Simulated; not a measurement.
This script for the program, Python API starts 2 runs on GeH2OS, SMILES [OH][Ge][SH]. What input does the engine get in each?

The script, `spin_geh2os.py`:
```python
'''Vertical spin-state energies of GeH2OS.'''

import dft as az

geometry = (
    az.Crystal.molecule()
    .atom('O', (-1.3709, -1.1685, 0.1405))
    .atom('Ge', (-0.7211, 0.5119, -0.0243))
    .atom('S', (1.414, 0.3542, -0.5095))
    .atom('H', (-0.8714, -1.5156, 0.8958))
    .atom('H', (1.5994, 1.7444, -0.5439))
)

base = geometry.calculation().basis(gaussian='cc-pVDZ').correlation('ccsd_t')
found = {}
for unpaired in [0, 2]:
    summary = base.spin('collinear', total=unpaired).run().report
    s = unpaired / 2
    found[unpaired] = summary['free_energy_ev']
    print(f'2S+1 = {unpaired + 1}: E = {found[unpaired]:.5f} eV, <S^2> = {abs(summary["mean_field"]["state"]["spin_squared"]):.3f} (pure state {s * (s + 1):.2f})')
lowest = min(found, key=found.get)
for unpaired, e in found.items():
    print(f'multiplicity {unpaired + 1}: {96.485332 * (e - found[lowest]):.1f} kJ/mol above the lowest')
```

Run 1:
```yaml
crystal:
  periodic: [false, false, false]
  atoms:
    - { symbol: O, position_ang: [-1.3709, -1.1685, 0.1405] }
    - { symbol: Ge, position_ang: [-0.7211, 0.5119, -0.0243] }
    - { symbol: S, position_ang: [1.414, 0.3542, -0.5095] }
    - { symbol: H, position_ang: [-0.8714, -1.5156, 0.8958] }
    - { symbol: H, position_ang: [1.5994, 1.7444, -0.5439] }
basis:
  gaussian:
    orbitals: cc-pVDZ
magnetization:
  spin_polarized: true
  initial_magnetization: 0.0
correlation:
  method: ccsd_t
```

Run 2, against run 1:
```diff
-  initial_magnetization: 0.0
+  initial_magnetization: 2.0
```

```console
$ python spin_geh2os.py
2S+1 = 1: E = -69372.45967 eV, <S^2> = 0.000 (pure state 0.00)
2S+1 = 3: E = -69370.13291 eV, <S^2> = 2.014 (pure state 2.00)
multiplicity 1: 0.0 kJ/mol above the lowest
multiplicity 3: 224.5 kJ/mol above the lowest
```

In order: multiplicity 1 (+0.00 eV) and multiplicity 3 (+2.33 eV), all at the one geometry.

Total energies depend on the basis set; only differences at equal settings carry meaning. The geometry is a force-field or estimated start, not a minimum of this method, and the basis set is short of its limit. All parts are taken at fixed geometry, without zero-point energy. S² is that of the Hartree-Fock reference. Run time: 37 s on 1 thread of Arm Neoverse V1, on a shared host, peak memory 0.35 GiB.

(Lines on the test bed's own set-up are left out of the output.)
